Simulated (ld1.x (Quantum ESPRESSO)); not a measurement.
# Yb: generating and testing a PAW potential

Task: generate the file, and judge it by its errors in other configurations, its logarithmic derivatives, its ghosts and its cutoff.

The numbers are computed with ld1.x (Quantum ESPRESSO) 7.5 (PBEsol, scalar-relativistic, spin-unpolarised reference atom).

**1. The design**

Typed settings, in words:

* element: ytterbium (Yb, Z = 70)
* type: PAW
* frozen core: [Kr]
* valence charge: 34
* reference configuration: 4d10 4f14 5s2 5p6 5d0 6s2 6p0
* partial waves: 5s (bound): rcut 1.55, rcutus 1.80 bohr; 6s (bound): rcut 1.55, rcutus 1.80 bohr; 5p (bound): rcut 1.95, rcutus 2.10 bohr; 6p (bound, empty): rcut 1.95, rcutus 2.10 bohr; 4d (bound): rcut 1.00, rcutus 1.15 bohr; 5d (bound, empty): rcut 1.00, rcutus 1.15 bohr; 4f (bound): rcut 0.70, rcutus 0.80 bohr; 4f channel at 0.25 Ry: rcut 0.70, rcutus 0.80 bohr
* local potential: all-electron potential smoothed inside 0.75 bohr (lloc = -1)
* core correction: Bessel-smoothed model core inside 0.55 bohr
* augmentation charge: BESSEL, radius 0.70 bohr

The nodes and maxima of the atom's own shells, from an earlier all-electron run, set the scale for the radii.

All-electron outer shells of the reference configuration (PBEsol, scalar-relativistic, ld1.x):

| shell | level (eV) | outermost node (bohr) | outermost maximum (bohr) |
| --- | --- | --- | --- |
| 4s | -459.63 | 0.25 | 0.46 |
| 4p | -337.91 | 0.26 | 0.48 |
| 4d | -177.80 | 0.24 | 0.49 |
| 5s | -54.97 | 0.58 | 1.07 |
| 5p | -27.46 | 0.62 | 1.24 |
| 6s | -3.94 | 1.46 | 3.28 |
| 4f | -3.06 | – | 0.49 |
| 6p | -1.08 | 1.81 | 4.66 |
| 5d | -0.68 | 0.70 | 2.12 |

**2. Generating the potential**

Yb.in

```
 &input
   title='Yb', zed=70., rel=1, dft='PBESOL', iswitch=3,
   config='[Xe] 4f14 5d0 6s2 6p0',
   nld=4, rlderiv=2.30, eminld=-15.0, emaxld=5.0, deld=0.04
 /
 &inputp
   pseudotype=3, lpaw=.true., tm=.true., lloc=-1, rcloc=0.75,
   nlcc=.true., new_core_ps=.true., rcore=0.55,
   which_augfun='BESSEL', rmatch_augfun=0.70,
   file_pseudopw='Yb.UPF', file_wfcaegen='ae.wfc', file_wfcncgen='nc.wfc', file_beta='beta', file_chi='chi', file_wfcusgen='us.wfc'
 /
8
5S  1  0   2.00   0.00  1.55  1.80  0.0
6S  2  0   2.00   0.00  1.55  1.80  0.0
5P  2  1   6.00   0.00  1.95  2.10  0.0
6P  3  1   0.00   0.00  1.95  2.10  0.0
4D  3  2  10.00   0.00  1.00  1.15  0.0
5D  4  2   0.00   0.00  1.00  1.15  0.0
4F  4  3  14.00   0.00  0.70  0.80  0.0
4F  4  3   0.00   0.25  0.70  0.80  0.0
 &test
   configts(1)='4d10 4f14 5s2 5p6 5d0 6s2 6p0'
 /
```

Command:

```sh
ld1.x < Yb.in > Yb.out
```

Output in Yb.out (without the banner and most projector matrices):

```text
     Program LD1 v.7.5
     --------------------------- All-electron run ----------------------------

     Yb
     scalar relativistic calculation

     atomic number is 70.00
     dft =PBESOL   lsd =0 sic =0 latt =0  beta=0.20 tr2=1.0E-14
     Exchange-correlation= PBESOL
                           (   1   4  10   8   0   0   0)
     mesh =1269 r(mesh) =  99.63413 a.u. xmin = -7.00 dx = 0.01250
     1 Ry =  13.60569312 eV, c = 137.03599908

     n l     nl                  e(Ry)          e(Ha)          e(eV)
     1 0     1S 1( 2.00)     -4499.7418     -2249.8709    -61222.1055
     2 0     2S 1( 2.00)      -762.3879      -381.1940    -10372.8161
     2 1     2P 1( 6.00)      -671.9551      -335.9775     -9142.4144
     3 0     3S 1( 2.00)      -171.8240       -85.9120     -2337.7846
     3 1     3P 1( 6.00)      -144.5695       -72.2848     -1966.9685
     4 0     4S 1( 2.00)       -33.7819       -16.8909      -459.6255
     4 1     4P 1( 6.00)       -24.8361       -12.4180      -337.9119
     3 2     3D 1(10.00)      -111.3884       -55.6942     -1515.5160
     5 0     5S 1( 2.00)        -4.0404        -2.0202       -54.9721
     5 1     5P 1( 6.00)        -2.0182        -1.0091       -27.4595
     4 2     4D 1(10.00)       -13.0682        -6.5341      -177.8024
     4 3     4F 1(14.00)        -0.2249        -0.1124        -3.0596
     5 2     5D 1( 0.00)        -0.0499        -0.0249        -0.6784
     6 0     6S 1( 2.00)        -0.2893        -0.1447        -3.9362
     6 1     6P 1( 0.00)        -0.0797        -0.0398        -1.0841

     final scf error:  7.7E-15 reached in  34 iterations

     Etot =  -28110.876065 Ry,  -14055.438033 Ha, -382467.953163 eV

     Ekin =   30636.252158 Ry,   15318.126079 Ha,  416827.445300 eV
     Encl =  -69211.796673 Ry,  -34605.898336 Ha, -941674.466021 eV
     Eh   =   11041.470558 Ry,    5520.735279 Ha,  150226.860045 eV
     Exc  =    -576.802109 Ry,    -288.401054 Ha,   -7847.792487 eV

     normalization and overlap integrals

     s(1S/1S) =  1.000000  <r> =   0.0197  <r2> =    0.0005  r(max) =   0.0123
     s(2S/2S) =  1.000000  <r> =   0.0833  <r2> =    0.0082  r(max) =   0.0708
     s(2P/2P) =  1.000000  <r> =   0.0742  <r2> =    0.0067  r(max) =   0.0572
     s(3S/3S) =  1.000000  <r> =   0.2168  <r2> =    0.0537  r(max) =   0.1997
     s(3P/3P) =  1.000000  <r> =   0.2163  <r2> =    0.0542  r(max) =   0.1972
     s(4S/4S) =  1.000000  <r> =   0.4880  <r2> =    0.2689  r(max) =   0.4557
     s(4P/4P) =  1.000000  <r> =   0.5184  <r2> =    0.3059  r(max) =   0.4790
     s(3D/3D) =  1.000000  <r> =   0.1961  <r2> =    0.0451  r(max) =   0.1595
     s(5S/5S) =  1.000000  <r> =   1.2080  <r2> =    1.6462  r(max) =   1.0661
     s(5P/5P) =  1.000000  <r> =   1.4507  <r2> =    2.4070  r(max) =   1.2386
     s(4D/4D) =  1.000000  <r> =   0.5602  <r2> =    0.3646  r(max) =   0.4912
     s(4F/4F) =  1.000001  <r> =   0.7912  <r2> =    0.8859  r(max) =   0.4851
     s(5D/5D) =  1.000000  <r> =   3.8321  <r2> =   19.6663  r(max) =   2.1202
     s(6S/6S) =  1.000000  <r> =   3.9084  <r2> =   17.4593  r(max) =   3.2838
     s(6P/6P) =  1.000000  <r> =   5.7870  <r2> =   39.0182  r(max) =   4.6600

     ------------------------ End of All-electron run ------------------------

     --------------------- Generating PAW atomic setup --------------------

      Generating local potential from pseudized AE potential:
      Matching radius rcloc =   0.7500

      Local pseudo, rcloc= 0.742 Estimated cut-off energy=    45.10 Ry

      Computing core charge for nlcc:

       r > 0.56 : true rho core
      Core charge pseudized with two Bessel functions
      Integrated core pseudo-charge :  12.62
      Wfc-us  5S rcutus= 1.780  Estimated cut-off energy=    16.94 Ry
      Wfc-us  6S rcutus= 1.780  Estimated cut-off energy=    33.06 Ry
      Wfc-us  5P rcutus= 2.120  Estimated cut-off energy=    18.65 Ry
      Wfc-us  6P rcutus= 2.120  Estimated cut-off energy=    33.27 Ry
      Wfc-us  4D rcutus= 1.164  Estimated cut-off energy=    93.11 Ry
      Wfc-us  5D rcutus= 1.164  Estimated cut-off energy=    76.36 Ry
      Wfc-us  4F rcutus= 0.800  Estimated cut-off energy=   244.32 Ry
      Wfc-us  4F rcutus= 0.800  Estimated cut-off energy=   246.53 Ry

     Required augmentation: BESSEL   radius:    0.700000
     Suggested rho cutoff for augmentation: 310.39 Ry

     Estimated PAW energy =-1766.031960 Ryd

     The PAW screened D coefficients
    30.13911    10.84982     0.00000     0.00000     0.00000     0.00000
     0.00000     0.00000
    10.84982     3.91785     0.00000     0.00000     0.00000     0.00000
     0.00000     0.00000
     0.00000     0.00000     3.31533     1.44879     0.00000     0.00000
     0.00000     0.00000
     0.00000     0.00000     1.44879     0.53273     0.00000     0.00000
     0.00000     0.00000
     0.00000     0.00000     0.00000     0.00000   -11.03927    -0.76984
     0.00000     0.00000
     0.00000     0.00000     0.00000     0.00000    -0.76984     0.13260
     0.00000     0.00000
     0.00000     0.00000     0.00000     0.00000     0.00000     0.00000
    -3.94539    -2.46131
     0.00000     0.00000     0.00000     0.00000     0.00000     0.00000
    -2.46131    -1.53440

     The PAW descreened D coefficients (US)
   -35.76229   -12.17476     0.00000     0.00000     0.00000     0.00000
     0.00000     0.00000
   -12.17476    -4.19887     0.00000     0.00000     0.00000     0.00000
     0.00000     0.00000
     0.00000     0.00000     4.35812    -4.98146     0.00000     0.00000
     0.00000     0.00000
     0.00000     0.00000    -4.98146    -2.66162     0.00000     0.00000
     0.00000     0.00000
     0.00000     0.00000     0.00000     0.00000    51.15488     7.16475
     0.00000     0.00000
     0.00000     0.00000     0.00000     0.00000     7.16475     0.58222
     0.00000     0.00000
     0.00000     0.00000     0.00000     0.00000     0.00000     0.00000
    15.77460    10.14661
     0.00000     0.00000     0.00000     0.00000     0.00000     0.00000
    10.14661     6.52595

     ------------------- End of pseudopotential generation -------------------

     [... the all-electron block is printed once more ...]


     Computing logarithmic derivative in   2.29969

       Warning: n=4, l=2 expected 1 nodes, found 0
       Setting wfc to zero for this iteration
       (This warning will only be printed once per wavefunction)

       Zero norm: self consistency problem; state:  5 (l=  2, j=0.0)
     Computing logarithmic derivative in   2.29969
     Computing the partial wave expansion
     R is outside the sphere for l=    0 j= 0.00
     R is outside the sphere for l=    0 j= 0.00
     R is outside the sphere for l=    1 j= 0.00
     R is outside the sphere for l=    1 j= 0.00
     R is outside the sphere for l=    2 j= 0.00
     R is outside the sphere for l=    2 j= 0.00
     R is outside the sphere for l=    3 j= 0.00
     R is outside the sphere for l=    3 j= 0.00

     ---------------------- Testing the pseudopotential ----------------------

     Yb
     scalar relativistic calculation

     atomic number is 70.00   valence charge is 34.00
     dft = SLA  PW   PSX  PSC   lsd =0 sic =0 latt =0  beta=0.20 tr2=1.0E-14
     mesh =1269 r(mesh) =  99.63413 xmin = -7.00 dx = 0.01250

     n l     nl             e AE (Ry)        e PS (Ry)    De AE-PS (Ry)
     3 2     4D   1(10.00)      -13.06823      -13.06795       -0.00028
     4 3     4F   1(14.00)       -0.22488       -0.22459       -0.00029
     1 0     5S   1( 2.00)       -4.04038       -4.04069        0.00031
     2 1     5P   1( 6.00)       -2.01824       -2.01823       -0.00000
     4 2     5D   1( 0.00)       -0.04986       -0.04986        0.00000
     2 0     6S   1( 2.00)       -0.28930       -0.28942        0.00012
     3 1     6P   1( 0.00)       -0.07968       -0.07979        0.00011

     eps = 6.9E-15  iter = 33

     Etot =  -28110.876065 Ry,  -14055.438033 Ha, -382467.953163 eV
     Etotps = -1766.030451 Ry,    -883.015226 Ha,  -24028.068363 eV

     Ekin =    1790.066750 Ry,     895.033375 Ha,   24355.098876 eV
     Encl =   -4149.256760 Ry,   -2074.628380 Ha,  -56453.514159 eV
     Ehrt =    1169.963583 Ry,     584.981792 Ha,   15918.165477 eV
     Ecxc =    -576.804025 Ry,    -288.402012 Ha,   -7847.818556 eV
     (Ecc =     -44.567776 Ry,     -22.283888 Ha,    -606.375486 eV)

     ---------------------- End of pseudopotential test ----------------------
```

Wall time 7.8 s (1 thread of Neoverse-V1, shared host). (Generation and the later configuration tests together.)

All-electron and pseudo partial waves u(r) = r·R(r), from the program's wave files:

| r (bohr) | 4f AE | 4f PS | 6s AE | 6s PS |
| --- | --- | --- | --- | --- |
| 0.105 | 0.1350 | 0.0068 | -0.0291 | -0.1064 |
| 0.210 | 0.5805 | 0.0904 | -0.0586 | -0.2052 |
| 0.315 | 0.9565 | 0.3387 | 0.1121 | -0.2895 |
| 0.420 | 1.1266 | 0.6975 | 0.1419 | -0.3540 |
| 0.525 | 1.1409 | 0.9796 | 0.0486 | -0.3954 |
| 0.630 | 1.0745 | 1.0548 | -0.0755 | -0.4123 |
| 0.735 | 0.9763 | 0.9772 | -0.1755 | -0.4058 |
| 0.840 | 0.8714 | 0.8714 | -0.2331 | -0.3784 |
| 0.945 | 0.7714 | 0.7714 | -0.2491 | -0.3338 |
| 1.050 | 0.6805 | 0.6805 | -0.2316 | -0.2764 |
| 1.155 | 0.6000 | 0.6000 | -0.1898 | -0.2105 |
| 1.260 | 0.5295 | 0.5295 | -0.1325 | -0.1400 |
| 1.365 | 0.4681 | 0.4681 | -0.0663 | -0.0678 |
| 1.470 | 0.4148 | 0.4148 | 0.0035 | 0.0039 |
| 1.575 | 0.3684 | 0.3684 | 0.0733 | 0.0737 |
| 1.680 | 0.3282 | 0.3282 | 0.1405 | 0.1405 |
| 1.785 | 0.2931 | 0.2931 | 0.2034 | 0.2034 |
| 1.890 | 0.2625 | 0.2625 | 0.2612 | 0.2612 |
| 1.995 | 0.2357 | 0.2357 | 0.3134 | 0.3134 |
| 2.100 | 0.2123 | 0.2123 | 0.3597 | 0.3597 |
| 2.205 | 0.1916 | 0.1916 | 0.4003 | 0.4003 |
| 2.310 | 0.1734 | 0.1734 | 0.4354 | 0.4354 |
| 2.415 | 0.1574 | 0.1574 | 0.4654 | 0.4654 |
| 2.520 | 0.1432 | 0.1432 | 0.4906 | 0.4906 |
| 2.625 | 0.1306 | 0.1306 | 0.5114 | 0.5114 |
| 2.730 | 0.1193 | 0.1193 | 0.5282 | 0.5282 |

[end of part 1 of 2]
